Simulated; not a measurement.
# TiH2: a trial structure relaxed, part 4 of 4

Aim: relax TiH2 from this start, quartz type (P3_221, No. 154), and see where it ends.

DFT PBE, scalar-relativistic, plane waves, PAW. The steps go on from the part before.

## (5) Full relaxation

The input, input.yaml:

```yaml
crystal:
  lattice:
    - [4.7537213582, 0.0, 0.0]
    - [-2.3768606791, 4.1168434587, 0.0]
    - [0.0, 0.0, 3.2377208672]
  atoms:
    - { symbol: Ti, position: [0.3285509139, 0.0, 0.6666666667] }
    - { symbol: Ti, position: [0.0, 0.3285509139, 0.3333333333] }
    - { symbol: Ti, position: [0.6714490861, 0.6714490861, 0.0] }
    - { symbol: H, position: [0.3797242303, 0.2440047727, 0.1965084137] }
    - { symbol: H, position: [0.7559952273, 0.1357194576, 0.8631750804] }
    - { symbol: H, position: [0.8642805424, 0.6202757697, 0.529841747] }
    - { symbol: H, position: [0.2440047727, 0.3797242303, 0.8034915863] }
    - { symbol: H, position: [0.1357194576, 0.7559952273, 0.1368249196] }
    - { symbol: H, position: [0.6202757697, 0.8642805424, 0.470158253] }
basis:
  ecutwfc: 420
kpoints:
  mp_grid: { grid: [12, 12, 12] }
hamiltonian:
  xc: pbe
scf:
  occupations: { method: gaussian, width: 0.1 }
output:
  forces: true
  stress: true
  eigenvalues: true
relax:
  adjacent_minimum: "off"
  f_tol: 0.01
  max_steps: 80
  cell: { stress_tol: 0.05 }
```

The run is started by

```bash
dft run input.yaml --threads 1 --pin off --max-ram 2560MiB --backend cpu --events-out ev --progress --plain --runs-dir out
```

Log:

```text
Warning: RAYON_NUM_THREADS=1 ignored (pool sized by the plan → 1); use --threads N
Engine: dft, x86_64-unknown-linux-gnu
Pseudopotentials: kind: paw
Pseudopotential: Ti, paw, valence charge 12, recommended cutoff 420 eV (normal), Ti.paw
Pseudopotential: H, paw, valence charge 1, recommended cutoff 420 eV (normal), H.paw
Functional definition: PBE
  parameter kappa = 0.804
  parameter beta = 0.06672455060314922
  exchange = pbe_x(kappa = kappa, mu = beta*pi^2/3)
  correlation = pbe_c(beta = beta)
Crystal: 9 atoms, lattice volume = 63.363 Å³
Basis set: ecut = 420 eV, 1241 PW (Γ), exchange–correlation on 64×64×48 points (8 copies of the dense FFT grid, shifted against one another)
Bands: 30, of which v1, the nominal top of the filled ones, is band 21 counted from 1 (20 counted from 0)
Symmetry: 6 space group operations
Space group: P3221 (ITA 154), of the structure as read, at distance tolerance 4.0e-5 Å
k-points: 193 of 1728 (time reversal used)
Non-local potential: Ti, projectors of the file, l = 0: 3, l = 1: 2, l = 2: 3, l = 3: 1
Non-local potential: H, projectors of the file, l = 0: 2, l = 1: 1
PAW form: soft (Blöchl's): semilocal exchange-correlation on the pseudo side does not see the compensation charge
PAW one-centre angular grid: Ti, 590 points (default); XC on 64 Gauss nodes
PAW one-centre angular grid: H, 110 points (default); XC on 64 Gauss nodes
Initial density: superposition of atomic densities (neutral atoms: chi_scale 0, normalization atom), corrected by the library's trained network
Initial wavefunctions: pseudopotential atomic-orbital guess
Functional: x = pbe(κ = 0.804, μ = 0.2195149727645171), c = pbe(β = 0.06672455060314922)
SCF iter   1: F=—  HF=-7596.537480 eV  |F-HF|=—  |Δ(HF+E_count)|=         —  Δρ=7.26e-3  dr2=2.44e-2  ethr=1.77e-3  ⟨swp⟩=5.2  Hψ=20809  notcnv=0
preconditioner: auto → Kerker (q_TF=auto, 2.548 Å⁻¹)  [metal: Δε(μ)=0.002 eV  Ē_g=6.102 eV  σ=0.100 eV  W_gap=0.01  n_scr=20 (ndim 8)  ℏωp=19.8 eV  f_vac=0.000  D(μ)=3.19/eV (n_scr^D=26)]
SCF iter   2: F=—  HF=-7596.533146 eV  |F-HF|=—  |Δ(HF+E_count)|=   4.33e-3  Δρ=3.32e-3  dr2=4.95e-3  ethr=5.81e-5  ⟨swp⟩=2.1  Hψ=8450  notcnv=0  defer=117
SCF iter   3: F=—  HF=-7596.532844 eV  |F-HF|=—  |Δ(HF+E_count)|=   3.02e-4  Δρ=8.19e-4  dr2=3.34e-4  ethr=1.18e-5  ⟨swp⟩=2.0  Hψ=6816  notcnv=0  defer=117
SCF iter   4: F=—  HF=-7596.532864 eV  |F-HF|=—  |Δ(HF+E_count)|=   2.01e-5  Δρ=1.62e-4  dr2=1.59e-5  ethr=7.94e-7  ⟨swp⟩=2.0  Hψ=6608  notcnv=0  defer=117
SCF iter   5: F=—  HF=-7596.532814 eV  |F-HF|=—  |Δ(HF+E_count)|=   4.99e-5  Δρ=3.30e-5  dr2=4.69e-7  ethr=3.78e-8  ⟨swp⟩=2.0  Hψ=6828  notcnv=0  defer=117
SCF iter   6: F=-7596.532814 eV  HF=-7596.532814 eV  |F-HF|=2.72e-9  |Δ(HF+E_count)|=   8.44e-8  Δρ=7.80e-6  dr2=2.56e-8  ethr=2.38e-10  ⟨swp⟩=7.2  Hψ=22380  notcnv=0
SCF 1 converged in 6 iterations: F = -7596.532814 eV  dr2 = 2.56e-8
relax step   1: F+E_penalty+E_count = -7596.53281441 eV  Δ(F+E_penalty+E_count) = +0.000e0 eV  max|allowed force component| = 1.463e-2 eV/Å  Δτ_max = 0.0000 Å  P = -0.002 GPa  Ω = 63.363 Å³  (6 SCF iters, dr2 threshold 1.00e-7 eV, accepted)
Crystal: 9 atoms, lattice volume = 63.400 Å³
Initial density: handed on by an earlier stage of this run
Initial wavefunctions: those handed on with the density
iter 1 solved again at ethr=7.28e-7 eV; its pass at ethr=3.10e-3 eV (dr2=3.06e-4 eV) is discarded
SCF iter   1: F=—  HF=-7596.533431 eV  |F-HF|=—  |Δ(HF+E_count)|=         —  Δρ=9.60e-4  dr2=3.54e-4  ethr=7.28e-7  ⟨swp⟩=2.1  Hψ=28547  notcnv=0
preconditioner: auto → Kerker (q_TF=auto, 2.547 Å⁻¹)  [metal: Δε(μ)=0.003 eV  Ē_g=6.055 eV  σ=0.100 eV  W_gap=0.02  n_scr=20 (ndim 8)  ℏωp=19.8 eV  f_vac=0.000  D(μ)=3.23/eV (n_scr^D=26)]
SCF iter   2: F=—  HF=-7596.533373 eV  |F-HF|=—  |Δ(HF+E_count)|=   5.87e-5  Δρ=5.64e-4  dr2=1.42e-4  ethr=7.28e-7  ⟨swp⟩=1.0  Hψ=5790  notcnv=0
SCF iter   3: F=—  HF=-7596.533353 eV  |F-HF|=—  |Δ(HF+E_count)|=   1.97e-5  Δρ=5.73e-5  dr2=3.00e-6  ethr=3.38e-7  ⟨swp⟩=2.0  Hψ=7295  notcnv=0
iter 4 did not close the SCF: its close was put off for the readings that it lacked (scf_convergence_deferred on its scf_iter line)
SCF iter   4: F=-7596.533352 eV  HF=-7596.533352 eV  |F-HF|=1.13e-8  |Δ(HF+E_count)|=   5.98e-7  Δρ=1.80e-5  dr2=1.27e-7  ethr=7.15e-9  ⟨swp⟩=2.0  Hψ=7297  notcnv=0
iter 5 did not close the SCF: its close was put off for the readings that it lacked (scf_convergence_deferred on its scf_iter line)
SCF iter   5: F=-7596.533352 eV  HF=-7596.533352 eV  |F-HF|=1.03e-9  |Δ(HF+E_count)|=   1.77e-8  Δρ=3.50e-6  dr2=4.85e-9  ethr=3.03e-10  ⟨swp⟩=2.0  Hψ=7530  notcnv=0
SCF iter   6: F=-7596.533352 eV  HF=-7596.533352 eV  |F-HF|=2.48e-10  |Δ(HF+E_count)|=  3.70e-10  Δρ=1.03e-6  dr2=5.55e-10  ethr=1.15e-11  ⟨swp⟩=1.0  Hψ=16001  notcnv=0
SCF 2 converged in 6 iterations: F = -7596.533352 eV  dr2 = 5.55e-10
relax step   2: F+E_penalty+E_count = -7596.53335224 eV  Δ(F+E_penalty+E_count) = -5.378e-4 eV  max|allowed force component| = 1.881e-2 eV/Å  Δτ_max = 0.0077 Å  P = -0.034 GPa  Ω = 63.400 Å³  energy of the carried Pulay correction = -4.694e-5 eV  (6 SCF iters, dr2 threshold 6.21e-7 eV, accepted)
Crystal: 9 atoms, lattice volume = 63.390 Å³
iter 1 solved again at ethr=2.70e-7 eV; its pass at ethr=3.10e-3 eV (dr2=1.13e-4 eV) is discarded
SCF iter   1: F=—  HF=-7596.533639 eV  |F-HF|=—  |Δ(HF+E_count)|=         —  Δρ=4.89e-4  dr2=1.10e-4  ethr=2.70e-7  ⟨swp⟩=2.3  Hψ=26663  notcnv=0
preconditioner: auto → Kerker (q_TF=auto, 2.547 Å⁻¹)  [metal: Δε(μ)=0.006 eV  Ē_g=6.053 eV  σ=0.100 eV  W_gap=0.04  n_scr=20 (ndim 8)  ℏωp=19.8 eV  f_vac=0.000  D(μ)=3.22/eV (n_scr^D=26)]
SCF iter   2: F=—  HF=-7596.533624 eV  |F-HF|=—  |Δ(HF+E_count)|=   1.44e-5  Δρ=2.85e-4  dr2=4.15e-5  ethr=2.62e-7  ⟨swp⟩=1.0  Hψ=5790  notcnv=0
SCF iter   3: F=—  HF=-7596.533570 eV  |F-HF|=—  |Δ(HF+E_count)|=   5.39e-5  Δρ=3.17e-5  dr2=7.52e-7  ethr=9.89e-8  ⟨swp⟩=2.0  Hψ=6661  notcnv=0
SCF iter   4: F=—  HF=-7596.533568 eV  |F-HF|=—  |Δ(HF+E_count)|=   2.02e-6  Δρ=1.25e-5  dr2=9.68e-8  ethr=1.79e-9  ⟨swp⟩=2.0  Hψ=7513  notcnv=0
iter 5 did not close the SCF: its close was put off for the readings that it lacked (scf_convergence_deferred on its scf_iter line)
SCF iter   5: F=-7596.533568 eV  HF=-7596.533568 eV  |F-HF|=4.23e-9  |Δ(HF+E_count)|=   4.33e-9  Δρ=3.57e-6  dr2=8.30e-9  ethr=2.30e-10  ⟨swp⟩=2.0  Hψ=7652  notcnv=0
SCF iter   6: F=-7596.533568 eV  HF=-7596.533568 eV  |F-HF|=3.64e-12  |Δ(HF+E_count)|=   1.11e-9  Δρ=7.97e-7  dr2=2.49e-10  ethr=1.98e-11  ⟨swp⟩=1.2  Hψ=16866  notcnv=0
SCF 3 converged in 6 iterations: F = -7596.533568 eV  dr2 = 2.49e-10
relax step   3: F+E_penalty+E_count = -7596.53356833 eV  Δ(F+E_penalty+E_count) = -2.161e-4 eV  max|allowed force component| = 6.272e-3 eV/Å  Δτ_max = 0.0037 Å  P = -0.010 GPa  Ω = 63.390 Å³  energy of the carried Pulay correction = -3.471e-5 eV  (6 SCF iters, dr2 threshold 2.21e-8 eV, accepted)
Initial wavefunctions: pseudopotential atomic-orbital guess (no wavefunctions were taken with the density)
iter 1 solved again at ethr=5.98e-9 eV; its pass at ethr=3.10e-3 eV (dr2=2.51e-6 eV) is discarded
SCF iter   1: F=—  HF=-7596.533640 eV  |F-HF|=—  |Δ(HF+E_count)|=         —  Δρ=6.53e-5  dr2=6.77e-8  ethr=5.98e-9  ⟨swp⟩=3.3  Hψ=35947  notcnv=0
preconditioner: auto → Kerker (q_TF=auto, 2.547 Å⁻¹)  [metal: Δε(μ)=0.006 eV  Ē_g=6.053 eV  σ=0.100 eV  W_gap=0.03  n_scr=20 (ndim 8)  ℏωp=19.8 eV  f_vac=0.000  D(μ)=3.22/eV (n_scr^D=26)]
SCF iter   2: F=—  HF=-7596.533604 eV  |F-HF|=—  |Δ(HF+E_count)|=   3.52e-5  Δρ=3.33e-5  dr2=1.80e-8  ethr=1.61e-10  ⟨swp⟩=2.6  Hψ=9367  notcnv=0
iter 3 did not close the SCF: its close was put off for the readings that it lacked (scf_convergence_deferred on its scf_iter line)
SCF iter   3: F=-7596.533607 eV  HF=-7596.533607 eV  |F-HF|=8.00e-11  |Δ(HF+E_count)|=   2.30e-6  Δρ=4.14e-7  dr2=2.03e-11  ethr=4.28e-11  ⟨swp⟩=2.0  Hψ=6954  notcnv=0
iter 4 did not close the SCF: its close was put off for the readings that it lacked (scf_convergence_deferred on its scf_iter line)
SCF iter   4: F=-7596.533607 eV  HF=-7596.533607 eV  |F-HF|=1.64e-11  |Δ(HF+E_count)|=  6.91e-11  Δρ=1.38e-7  dr2=3.27e-12  ethr=1.00e-12  ⟨swp⟩=1.0  Hψ=5790  notcnv=0
iter 5 did not close the SCF: its close was put off for the readings that it lacked (scf_convergence_deferred on its scf_iter line)
SCF iter   5: F=-7596.533607 eV  HF=-7596.533607 eV  |F-HF|=0.00e0  |Δ(HF+E_count)|=  1.82e-11  Δρ=1.44e-8  dr2=1.65e-13  ethr=1.00e-12  ⟨swp⟩=1.0  Hψ=5790  notcnv=0
iter 6 did not close the SCF: its close was put off for the readings that it lacked (scf_convergence_deferred on its scf_iter line)
SCF iter   6: F=-7596.533607 eV  HF=-7596.533607 eV  |F-HF|=9.09e-13  |Δ(HF+E_count)|=  9.09e-13  Δρ=4.28e-9  dr2=1.13e-14  ethr=1.00e-12  ⟨swp⟩=1.0  Hψ=5790  notcnv=0
SCF iter   7: F=-7596.533607 eV  HF=-7596.533607 eV  |F-HF|=1.82e-12  |Δ(HF+E_count)|=  9.09e-13  Δρ=6.94e-10  dr2=2.30e-16  ethr=1.00e-12  ⟨swp⟩=1.0  Hψ=12352  notcnv=0
SCF 4 converged in 7 iterations: F = -7596.533607 eV  dr2 = 2.30e-16
relax step   4: F+E_penalty+E_count = -7596.53360673 eV  Δ(F+E_penalty+E_count) = -3.839e-5 eV  max|allowed force component| = 6.258e-3 eV/Å  Δτ_max = 0.0000 Å  P = -0.008 GPa  Ω = 63.390 Å³  stress off target by 9.93e-3 GPa  SCF on the basis re-selected at this cell (its energy is not comparable with the rows above)  (7 SCF iters)
basis re-selected at this cell: Δ(F+E_penalty+E_count) = -3.839e-5 eV, ΔP = +0.001 GPa vs the last step (what re-selecting the basis moved, of the pressure what is left beyond the Pulay correction that the steps carried, after the strain that the cell walked since its last selection, with what the two solves' SCF thresholds leave and, on support functions, any second-order correction that the steps lacked; it is no measure of the basis error at this ecutwfc). This SCF's stress stands 9.93e-3 GPa from its target on what of the cell is left free (relax.cell.stress_tol is 5.00e-2 GPa) and its largest allowed force component is 6.26e-3 eV/Å (relax.f_tol is 1.00e-2 eV/Å): within both
SCF converged after 7 iterations
Free energy (F): -7596.533607 eV
Harris-Foulkes:  -7596.533607 eV  (|F-HF|=1.82e-12)
Internal energy: -7596.517489 eV  (E = F + TS)
E sigma→0 (E₀):  -7596.525548 eV
Entropy (-TS):   -0.016118 eV (-1.791 meV/atom)
Fermi energy:    12.461349 eV
--- Per-component energies (eV) ---
  E_band       = -495.749484
  E_kinetic    = 908.634042
  E_local      = -2576.973489  (includes V_loc(G=0)·N_el)
  E_nonlocal   = 33.033895
  E_hartree    = 1050.000488
  E_xc         = -351.328517
  E_vxc        = -442.585184  (∫ρ·V_xc dr)
  E_paw        = -3146.816500  (= ΣΔE_a)
  E_vpaw       = -517.852911  (= ΣTr[D̂ρ^β])
  E_aug_tail   = -0.006811  (compensation charges beyond the density's cutoff)
  E_ewald      = -3513.060596
  E_smearing   = -0.016118  (= −TS)
  E_closure    = 0.000000  (closes the sum)
  Σ components = -7596.533607   (vs F -7596.533607, Δ=0.00e0)
--- Forces (eV/Å), atoms counted from 1 ---
  atom   1  Ti     0.00204984    -0.00000000     0.00000000
  atom   2  Ti    -0.00102492     0.00177521     0.00000000
  atom   3  Ti    -0.00102492    -0.00177521     0.00000000
  atom   4  H      0.00068727     0.00164811    -0.00625771
  atom   5  H     -0.00177094    -0.00022886    -0.00625771
  atom   6  H      0.00108367    -0.00141925    -0.00625771
  atom   7  H      0.00108367     0.00141925     0.00625771
  atom   8  H      0.00068727    -0.00164811     0.00625771
  atom   9  H     -0.00177094     0.00022886     0.00625771
  max |Σ_I F_I| component: 1.08e-17 eV/Å
--- Stress (GPa, compression-positive) ---
       -0.009931      -0.000000      -0.000000
       -0.000000      -0.009931      -0.000000
        0.000000      -0.000000      -0.004579
  P = ⅓ Tr σ = -0.0081 GPa (-0.081 kbar)
--- Band table (eV; the first three rows and the last of 193) ---
  k-point 0: bands = ["-44.5997", "-44.5067", "-44.5067", "-20.9555", "-20.9555", "-20.9290", "-20.9095", "-20.8580", "-20.8580", "-20.7700", "-20.6018", "-20.6018", "1.5598", "5.9177", "5.9177", "8.1451", "8.1451", "8.5081", "11.1193", "12.1623", "12.1623", "12.8371", "13.6868", "13.7384", "13.7384", "13.8117", "13.9537", "13.9537", "16.3709", "16.3709"]
  k-point 1: bands = ["-44.5975", "-44.5123", "-44.5005", "-20.9710", "-20.9373", "-20.9340", "-20.8973", "-20.8757", "-20.8580", "-20.7819", "-20.6059", "-20.6046", "1.6712", "5.7508", "6.1237", "7.9712", "8.3543", "8.3600", "11.0896", "11.9926", "12.1618", "12.9178", "13.6804", "13.7703", "13.8129", "13.9179", "13.9493", "14.0594", "16.3748", "16.4603"]
  k-point 2: bands = ["-44.5912", "-44.5176", "-44.4939", "-20.9827", "-20.9483", "-20.9107", "-20.9055", "-20.8807", "-20.8701", "-20.8087", "-20.6171", "-20.6143", "1.9970", "5.6251", "6.3446", "7.7809", "7.9892", "8.6010", "11.0112", "11.7600", "12.0076", "13.1524", "13.7171", "13.8588", "13.9842", "14.0815", "14.1745", "14.1993", "16.4504", "16.5942"]
  k-point 192: bands = ["-44.5257", "-44.5257", "-44.5204", "-21.1081", "-21.1081", "-21.0717", "-20.8490", "-20.8044", "-20.8044", "-20.7038", "-20.7038", "-20.6802", "5.4690", "5.6574", "5.6574", "6.7265", "7.4050", "7.4050", "11.6400", "11.6400", "11.8385", "12.8914", "12.8914", "13.1953", "14.6375", "14.6375", "14.7944", "14.9149", "14.9932", "14.9932"]
--- Relaxed structure (3 steps of the walk, 3 accepted, 1 SCFs on fresh bases) ---
  F+E_penalty+E_count = -7596.53360673 eV   max|allowed force component| = 6.258e-3 eV/Å   (the final SCF, on the basis selected at the relaxed cell)
  cell:  # Å, volume = 63.3902 Å³
    - [4.765082567459259, 9.568645663054982e-34, -3.4287503305156517e-19]
    - [-2.3825412837296294, 4.1266825545500945, 1.7143751652578032e-19]
    - [-2.3352939007244817e-19, -1.355562324996468e-33, 3.223672502934074]
  atoms:
    - { symbol: Ti, position: [0.3286114638541563, -4.681913578196922e-20, 0.6666666666666665] }
    - { symbol: Ti, position: [1.6336155548644688e-20, 0.3286114638541563, 0.33333333333333326] }
    - { symbol: Ti, position: [0.6713885361458436, 0.6713885361458436, 2.075727147496168e-21] }
    - { symbol: H, position: [0.378623600522415, 0.2440136669996471, 0.19656294741202796] }
    - { symbol: H, position: [0.7559863330003531, 0.13460993352276787, 0.8632296140786946] }
    - { symbol: H, position: [0.865390066477232, 0.6213763994775849, 0.5298962807453613] }
    - { symbol: H, position: [0.24401366699964708, 0.3786236005224149, 0.8034370525879719] }
    - { symbol: H, position: [0.13460993352276787, 0.7559863330003529, 0.13677038592130533] }
    - { symbol: H, position: [0.6213763994775849, 0.8653900664772319, 0.4701037192546385] }
```

Wall time 62 s (1 thread of Intel Xeon 6975P-C (Granite Rapids), shared host); peak memory 0.62 GiB.

Step by step:

```csv
step,E - E(step 1) (eV/cell),largest force component (eV/Å),pressure (GPa),volume (Å³)
1,0.0000,0.0146,0.00,63.36
2,-0.0005,0.0188,-0.03,63.40
3,-0.0008,0.0063,-0.01,63.39
4,-0.0008,0.0063,-0.01,63.39
```

Step 1 is the start. Step 4 repeats the geometry before it on a plane-wave basis chosen anew for that cell, so its energy need not be comparable with the rows above.

|  | before | after | change |
| --- | --- | --- | --- |
| a (Å) | 4.754 | 4.765 | +0.2 % |
| b (Å) | 4.754 | 4.765 | +0.2 % |
| c (Å) | 3.238 | 3.224 | -0.4 % |
| volume (Å³/atom) | 7.04 | 7.04 | 0.0 % |
| shortest distance (Å) | 1.694 | 1.685 | -0.5 % |
| space group (0.01 Å) | P3_221 | P3_221 | same |

The run keeps the 6 symmetry operations of the start, so it could not have lowered the symmetry.

## (6) Results

The summary covers parts 1 to 4. Changes of volume or cell count from the first structure of part 1.

Formation energies count from the elements, computed with the same settings in runs not shown here.

| quantity | value |
| --- | --- |
| cell | a = 4.765 Å, b = 4.765 Å, c = 3.224 Å, α = 90.00°, β = 90.00°, γ = 120.00° |
| space group | P3_221 (No. 154) |
| volume | 7.04 Å³/atom |
| gap on the mesh | none (metal) |
| formation energy from the elements | -0.255 eV/atom |

The space group stayed P3_221, and from the first guess the volume went from 7.99 to 7.04 Å³/atom. With -0.25 eV/atom it lies under the elements, which doesn't yet make it stable against other compounds of them. Where forces pass 15 eV/Å atoms stand far too close, the PAW spheres overlap strongly and those numbers are rough.
